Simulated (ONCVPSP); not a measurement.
# How the debl of the d channel shapes an ONCV potential for Zr, part 2 of 3

One potential is built and tested. Then the debl of the d channel is changed, to learn what it costs or gains.

ONCVPSP 4.0.1; first potential PBE, fully relativistic. Step numbers count through all parts.

**6. Changed: debl of the d channel (Ha) = 0.85**

Input file Zr.dat:

```
# ATOM AND REFERENCE CONFIGURATION
# atsym  z   nc   nv     iexc    psfile
  Zr 40.00    6    4        4      upf
#
#   n    l    f
    1    0    2.00
    2    0    2.00
    2    1    6.00
    3    0    2.00
    3    1    6.00
    3    2   10.00
    4    0    2.00
    4    1    6.00
    4    2    2.00
    5    0    2.00
#
# PSEUDOPOTENTIAL AND OPTIMIZATION
# lmax
    2
#
#   l,   rc,      ep,       ncon, nbas, qcut
    0    2.30    0.00    4    8    4.30
    1    1.35    0.00    4    8    6.00
    2    2.75    0.00    4    8    4.80
#
# LOCAL POTENTIAL
# lloc, lpopt,  rc(5),   dvloc0
    4    5    0.90    0.00
#
# VANDERBILT-KLEINMAN-BYLANDER PROJECTORs
# l, nproj, debl
    0    2    3.70
    1    2    0.90
    2    2    0.85
#
# MODEL CORE CHARGE
# icmod, fcfact, rcfact
    0    0.00    0.00
#
# LOG DERIVATIVE ANALYSIS
# epsh1, epsh2, depsh
   -4.00    5.00    0.02
#
# OUTPUT GRID
# rlmax, drl
    6.00    0.01
#
# TEST CONFIGURATIONS
# ncnf
    4
# nvcnf
#   n    l    f
    4
    4    0    2.00
    4    1    6.00
    4    2    2.00
    5    0    1.00
#
    4
    4    0    2.00
    4    1    6.00
    4    2    2.00
    5    0    0.00
#
    4
    4    0    2.00
    4    1    6.00
    4    2    1.00
    5    0    0.00
#
    5
    4    0    2.00
    4    1    6.00
    4    2    1.00
    5    0    2.00
    5    1    1.00
#
```

Command:

```bash
$ oncvpspr.x < Zr.dat > Zr.out
```

Output in Zr.out (without the consistency checks and plot data):

```text
ONCVPSP  (Optimized Norm-Conservinng Vanderbilt PSeudopotential)
relativistic version 4.0.1

[... all-electron levels as in step 2 ...]

Begin loop to  construct optimized pseudo wave functions
and semi-local pseudopoentials for all angular momenta

Calculating optimized projector #   1

 for l=   0

    Fraction of norm inside rc  0.983317
    Optimizing pswf for qcut=   4.30 a_B^-1,  ecut=   9.26 Ha
    Residual kinetic energy error=  1.38D-05 Ha

    Energy error per electron        Cutoff
         Ha          eV             Ha
         0.01000     0.27211        3.66
         0.00100     0.02721        4.90
         0.00010     0.00272        5.91
         0.00001     0.00027       13.18

Calculating optimized projector #   2

 for l=   0

    Fraction of norm inside rc  0.113444
    Optimizing pswf for qcut=   4.30 a_B^-1,  ecut=   9.26 Ha
    Residual kinetic energy error=  8.08D-05 Ha

    Energy error per electron        Cutoff
         Ha          eV             Ha
         0.01000     0.27211        2.92
         0.00100     0.02721        4.22
         0.00010     0.00272        8.95
         0.00001     0.00027       36.23

WARNING wellstate: negative energy specified for n= 5 l=  1
WARNING scattering state with energy  0.25000000
WARNING will be used for the first projector

   Wellstate for l =  1  n =  5 kap= -2
     eigenvalue =   0.2500
     asymptotic potential =   0.7500
     half-point radius =  4.0008

Calculating optimized projector #   1

 for l=   1

    Fraction of norm inside rc  0.527111
    Optimizing pswf for qcut=   6.00 a_B^-1,  ecut=  18.00 Ha
    Residual kinetic energy error=  2.91D-03 Ha

    Energy error per electron        Cutoff
         Ha          eV             Ha
         0.01000     0.27211       12.53
         0.00100     0.02721       35.42
         0.00010     0.00272      104.19
         0.00001     0.00027      120.48

Calculating optimized projector #   2

 for l=   1

    Fraction of norm inside rc  0.082087
    Optimizing pswf for qcut=   6.00 a_B^-1,  ecut=  18.00 Ha
    Residual kinetic energy error=  9.38D-04 Ha

    Energy error per electron        Cutoff
         Ha          eV             Ha
         0.01000     0.27211        6.66
         0.00100     0.02721       17.75
         0.00010     0.00272       52.22
         0.00001     0.00027      138.96

   Wellstate for l =  1  n =  5 kap=  1
     eigenvalue =  -0.3369

Calculating optimized projector #   1

 for l=   1

    Fraction of norm inside rc  0.552974
    Optimizing pswf for qcut=   6.00 a_B^-1,  ecut=  18.00 Ha
    Residual kinetic energy error=  2.95D-03 Ha

    Energy error per electron        Cutoff
         Ha          eV             Ha
         0.01000     0.27211       10.52
         0.00100     0.02721       36.73
         0.00010     0.00272      105.14
         0.00001     0.00027      122.22

Calculating optimized projector #   2

 for l=   1

    Fraction of norm inside rc  0.081212
    Optimizing pswf for qcut=   6.00 a_B^-1,  ecut=  18.00 Ha
    Residual kinetic energy error=  9.35D-04 Ha

    Energy error per electron        Cutoff
         Ha          eV             Ha
         0.01000     0.27211        6.86
         0.00100     0.02721       17.72
         0.00010     0.00272       42.82
         0.00001     0.00027      136.32

   Wellstate for l =  2  n =  6 kap= -3
     eigenvalue =   0.7196
     asymptotic potential =   1.2196
     half-point radius =  7.0291

Calculating optimized projector #   1

 for l=   2

    Fraction of norm inside rc  0.724011
    Optimizing pswf for qcut=   4.80 a_B^-1,  ecut=  11.50 Ha
    Residual kinetic energy error=  3.21D-05 Ha

    Energy error per electron        Cutoff
         Ha          eV             Ha
         0.01000     0.27211        7.27
         0.00100     0.02721        9.13
         0.00010     0.00272       10.97
         0.00001     0.00027       20.30

Calculating optimized projector #   2

 for l=   2

    Fraction of norm inside rc  0.125674
    Optimizing pswf for qcut=   4.80 a_B^-1,  ecut=  11.50 Ha
    Residual kinetic energy error=  1.06D-04 Ha

    Energy error per electron        Cutoff
         Ha          eV             Ha
         0.01000     0.27211        7.48
         0.00100     0.02721        9.71
         0.00010     0.00272       11.78
         0.00001     0.00027       25.13

   Wellstate for l =  2  n =  6 kap=  2
     eigenvalue =   0.7149

Calculating optimized projector #   1

 for l=   2

    Fraction of norm inside rc  0.732923
    Optimizing pswf for qcut=   4.80 a_B^-1,  ecut=  11.50 Ha
    Residual kinetic energy error=  3.41D-05 Ha

    Energy error per electron        Cutoff
         Ha          eV             Ha
         0.01000     0.27211        7.32
         0.00100     0.02721        9.18
         0.00010     0.00272       11.03
         0.00001     0.00027       20.82

Calculating optimized projector #   2

 for l=   2

    Fraction of norm inside rc  0.125879
    Optimizing pswf for qcut=   4.80 a_B^-1,  ecut=  11.50 Ha
    Residual kinetic energy error=  1.12D-04 Ha

    Energy error per electron        Cutoff
         Ha          eV             Ha
         0.01000     0.27211        7.52
         0.00100     0.02721        9.74
         0.00010     0.00272       11.82
         0.00001     0.00027       25.79

Construct Vanderbilt / Kleinmman-Bylander projectors

B matrix Hermiticity error, ll=  0  kap= -1
   1   2    1.3404D-04

  Orthonormal projector coefficients  1.3176E+01  1.0661E+00

B matrix Hermiticity error, ll=  1  kap= -2
   1   2    1.3643D-04

  Orthonormal projector coefficients  1.2286E+01  2.5583E+00

B matrix Hermiticity error, ll=  1  kap=  1
   1   2    1.4493D-04

  Orthonormal projector coefficients  1.2368E+01  2.5775E+00

B matrix Hermiticity error, ll=  2  kap= -3
   1   2   -3.8801D-05

  Orthonormal projector coefficients  6.9681E+00 -8.5656E-01

B matrix Hermiticity error, ll=  2  kap=  2
   1   2   -3.9275D-05

  Orthonormal projector coefficients  7.1635E+00 -8.5765E-01

 Orthonormal scalar projector coefficients, l =  1
  1.2305E+01  2.5597E+00  1.2685E-02  4.8509E-04

 Orthonormal spin-orbit projector coefficients, l =  1
 -5.3512E-01  4.0016E-01  1.0268E-01 -3.5260E-02

 Orthonormal scalar projector coefficients, l =  2
  7.0460E+00 -8.5683E-01  7.6853E-05 -8.3341E-07

 Orthonormal spin-orbit projector coefficients, l =  2
 -9.1849E-02  1.0269E-02  3.8910E-03 -4.6829E-05

Pseudoatom total energy  -47.073356

Diagnostic tests using Vanderbilt-Kleinman-Bylander pseudopotentials
  relativistic with J = L +/- 1/2 projectors

   l  kap   rcore       rmatch      e in        delta e    norm test   slope test

   0  -1   2.3068371   2.3768777  -2.0021208   0.0000002   1.0000319   1.0000177
   0  -1   2.3068371   2.3768777  -0.1631306   0.0000007   1.0000121   1.0000082

   1  -2   1.3545550   1.3956822  -1.1717457  -0.0000218   1.0000968   1.0001487
   1   1   1.3545550   1.3956822  -1.2369230   0.0000030   1.0001042   1.0001042
   1  -2   1.3545550   1.3956822   0.2500000   0.0000012   1.0002766   1.0002766
   1   1   1.3545550   1.3956822   0.2364574   0.0000020   1.0002831   1.0002831

   2  -3   2.7603004   2.8441091  -0.1303964  -0.0000008   1.0000355   1.0000422
   2   2   2.7603004   2.8441091  -0.1351338   0.0000001   1.0000384   1.0000324
   2  -3   2.7603004   2.8441091   0.7196036   0.0000048   1.0000956   1.0000956
   2   2   2.7603004   2.8441091   0.7177420   0.0000054   1.0000946   1.0000946

Diagnostic tests using Vanderbilt-Kleinman-Bylander pseudopotentials
  relativistic with scalar and spin-orbit non-local projectors

   l  kap   rcore       rmatch      e in        delta e    norm test   slope test

   0  -1   2.3068371   2.3768777  -2.0021208   0.0000002   1.0000319   1.0000177
   0  -1   2.3068371   2.3768777  -0.1631306   0.0000007   1.0000121   1.0000082

   1  -2   1.3545550   1.3956822  -1.1717457  -0.0000785   1.0000946   1.0000304
   1   1   1.3545550   1.3956822  -1.2369230  -0.0000560   1.0001031   1.0000014
   1  -2   1.3545550   1.3956822   0.2500000  -0.0000985   1.0002738   1.0002738
   1   1   1.3545550   1.3956822   0.2364574  -0.0000955   1.0002795   1.0002795

   2  -3   2.7603004   2.8441091  -0.1303964  -0.0000138   1.0000728   1.0000078
   2   2   2.7603004   2.8441091  -0.1351338  -0.0000388   1.0000701   0.9998578
   2  -3   2.7603004   2.8441091   0.7196036  -0.0000510   1.0000743   1.0000743
   2   2   2.7603004   2.8441091   0.7177420  -0.0000508   1.0000800   1.0000800

Ghost test for J = L + 1/2

 Testing for bound ghosts
   n   l    E NL Schr. Eq   E Basis Diag.   E Cutoff

   1   0       -2.002121       -2.002114     49.87
       0                       -1.343645     49.87  WARNING - GHOST(-)
   2   0       -0.163130       -0.148722     49.87

   2   1       -1.171767       -1.170098    164.52

   3   2       -0.130397       -0.129783     45.23

 Testing for highly-localized positive-energy ghosts
       l    <radius>/rc     E Basis Diag.   E Cutoff

       2        0.682226        9.665699     45.23  WARNING - GHOST(+)

Ghost test for J = L - 1/2

 Testing for bound ghosts
   n   l    E NL Schr. Eq   E Basis Diag.   E Cutoff

   1   0       -2.002121       -2.002114     49.87
       0                       -1.343645     49.87  WARNING - GHOST(-)
   2   0       -0.163130       -0.148722     49.87

   2   1       -1.236920       -1.235606    164.52

   3   2       -0.135134       -0.134576     45.23

 Testing for highly-localized positive-energy ghosts
       l    <radius>/rc     E Basis Diag.   E Cutoff

       1        0.990394        9.826232    164.52  WARNING - GHOST(+)

       2        0.792961        9.833009     45.23  WARNING - GHOST(+)

Test configuration 0

   n   l kap    f        eae           eps        diff
   1   0  -1  2.0000 -654.77211931
   2   0  -1  2.0000  -90.70836883
   2   1  -2  4.0000  -79.87686378
   2   1   1  2.0000  -83.03208626
   3   0  -1  2.0000  -14.86673142
   3   1  -2  4.0000  -11.50712490
   3   1   1  2.0000  -12.00941668
   3   2  -3  6.0000   -6.37942064
   3   2   2  4.0000   -6.47117294
   4   0  -1  2.0000   -2.00212080   -2.00212057    2.33E-07
   4   1  -2  4.0000   -1.17174569   -1.17176747   -2.18E-05
   4   1   1  2.0000   -1.23692299   -1.23692001    2.97E-06
   4   2  -3  1.2000   -0.13039644   -0.13039727   -8.32E-07
   4   2   2  0.8000   -0.13513378   -0.13513367    1.09E-07
   5   0  -1  2.0000   -0.16313057   -0.16312986    7.06E-07

    Total energies and differences
      AE_ref= -3.59895598E+03  AE_tst= -3.59895598E+03  dif=  0.00E+00
      PS_ref= -4.70733557E+01  PS_tst= -4.70733557E+01  dif= -4.26E-14
      PSP excitation error=  4.26E-14

Test configuration 1

   n   l kap    f        eae           eps        diff
   1   0  -1  2.0000 -655.02003005
   2   0  -1  2.0000  -90.95380611
   2   1  -2  4.0000  -80.12245378
   2   1   1  2.0000  -83.27772176
   3   0  -1  2.0000  -15.11233182
   3   1  -2  4.0000  -11.75269547
   3   1   1  2.0000  -12.25499819
   3   2  -3  6.0000   -6.62482104
   3   2   2  4.0000   -6.71657545
   4   0  -1  2.0000   -2.24737720   -2.24916380   -1.79E-03
   4   1  -2  4.0000   -1.41719108   -1.41793165   -7.41E-04
   4   1   1  2.0000   -1.48235187   -1.48314874   -7.97E-04
   4   2  -3  1.2000   -0.36476599   -0.36498639   -2.20E-04
   4   2   2  0.8000   -0.36995486   -0.37018826   -2.33E-04
   5   0  -1  1.0000   -0.36541470   -0.36551044   -9.57E-05

    Total energies and differences
      AE_ref= -3.59895598E+03  AE_tst= -3.59869368E+03  dif=  2.62E-01
      PS_ref= -4.70733557E+01  PS_tst= -4.68110253E+01  dif=  2.62E-01
      PSP excitation error= -2.87E-05

Test configuration 2

   n   l kap    f        eae           eps        diff
   1   0  -1  2.0000 -655.31301457
   2   0  -1  2.0000  -91.24358012
   2   1  -2  4.0000  -80.41241935
   2   1   1  2.0000  -83.56774675
   3   0  -1  2.0000  -15.40190335
   3   1  -2  4.0000  -12.04221022
   3   1   1  2.0000  -12.54454462
   3   2  -3  6.0000   -6.91413765
   3   2   2  4.0000   -7.00590080
   4   0  -1  2.0000   -2.53426599   -2.53875368   -4.49E-03
   4   1  -2  4.0000   -1.70291057   -1.70479485   -1.88E-03
   4   1   1  2.0000   -1.76831277   -1.77036020   -2.05E-03
   4   2  -3  1.2000   -0.63341270   -0.63398849   -5.76E-04
   4   2   2  0.8000   -0.63912168   -0.63972043   -5.99E-04
   5   0  -1  0.0000   -0.58927873   -0.58927873    0.00E+00

    Total energies and differences
      AE_ref= -3.59895598E+03  AE_tst= -3.59821814E+03  dif=  7.38E-01
      PS_ref= -4.70733557E+01  PS_tst= -4.63352066E+01  dif=  7.38E-01
      PSP excitation error= -3.07E-04

Test configuration 3

   n   l kap    f        eae           eps        diff
   1   0  -1  2.0000 -655.79555947
   2   0  -1  2.0000  -91.73392652
   2   1  -2  4.0000  -80.90227550
   2   1   1  2.0000  -84.05747217
   3   0  -1  2.0000  -15.88660124
   3   1  -2  4.0000  -12.52680428
   3   1   1  2.0000  -13.02930951
   3   2  -3  6.0000   -7.39952944
   3   2   2  4.0000   -7.49135818
   4   0  -1  2.0000   -2.99582580   -2.99536240    4.63E-04
   4   1  -2  4.0000   -2.15229713   -2.14996212    2.34E-03
   4   1   1  2.0000   -2.21997760   -2.21758872    2.39E-03
   4   2  -3  0.6000   -1.03350984   -1.02933731    4.17E-03
   4   2   2  0.4000   -1.04038713   -1.03610169    4.29E-03
   5   0  -1  0.0000   -0.89258762   -0.89258762    0.00E+00

    Total energies and differences
      AE_ref= -3.59895598E+03  AE_tst= -3.59738675E+03  dif=  1.57E+00
      PS_ref= -4.70733557E+01  PS_tst= -4.55051629E+01  dif=  1.57E+00
      PSP excitation error=  1.04E-03

Test configuration 4

   n   l kap    f        eae           eps        diff
   1   0  -1  2.0000 -654.92092491
   2   0  -1  2.0000  -90.86577480
   2   1  -2  4.0000  -80.03363926
   2   1   1  2.0000  -83.18869782
   3   0  -1  2.0000  -15.02154327
   3   1  -2  4.0000  -11.66192418
   3   1   1  2.0000  -12.16427598
   3   2  -3  6.0000   -6.53490973
   3   2   2  4.0000   -6.62668822
   4   0  -1  2.0000   -2.14617865   -2.14142843    4.75E-03
   4   1  -2  4.0000   -1.30799328   -1.30492807    3.07E-03
   4   1   1  2.0000   -1.37462954   -1.37134436    3.29E-03
   4   2  -3  0.6000   -0.23041007   -0.22789592    2.51E-03
   4   2   2  0.4000   -0.23606758   -0.23345481    2.61E-03
   5   0  -1  2.0000   -0.21572666   -0.21566566    6.10E-05
   5   1  -2  0.6667   -0.08674504   -0.08682437   -7.93E-05
   5   1   1  0.3333   -0.09167002   -0.09175074   -8.07E-05

    Total energies and differences
      AE_ref= -3.59895598E+03  AE_tst= -3.59884576E+03  dif=  1.10E-01
      PS_ref= -4.70733557E+01  PS_tst= -4.69642070E+01  dif=  1.09E-01
      PSP excitation error=  1.07E-03
```

Wall time 8.1 s (1 thread, shared host).

The projector energies used in the p channel were -1.172, 0.250 Ha (j = l + 1/2); the program set a typed value aside.

Excitation and ionisation energies from 4s2 4p6 4d2 5s2, with the error of the potential.

```tsv
valence configuration	charge	ΔE all-electron (eV)	error AE − PS (meV)
4s2 4p6 4d2 5s1	+1	7.138	-0.8
4s2 4p6 4d2 5s0	+2	20.078	-8.4
4s2 4p6 4d1 5s0	+3	42.701	+28
4s2 4p6 4d1 5s2 5p1	0	2.999	+29
```

Compared with the first run, the loose cutoff stays at 37 Ha, the largest test error stays at +29 meV and a bound ghost remains (s).

(Part 2 of 3 ends here.)
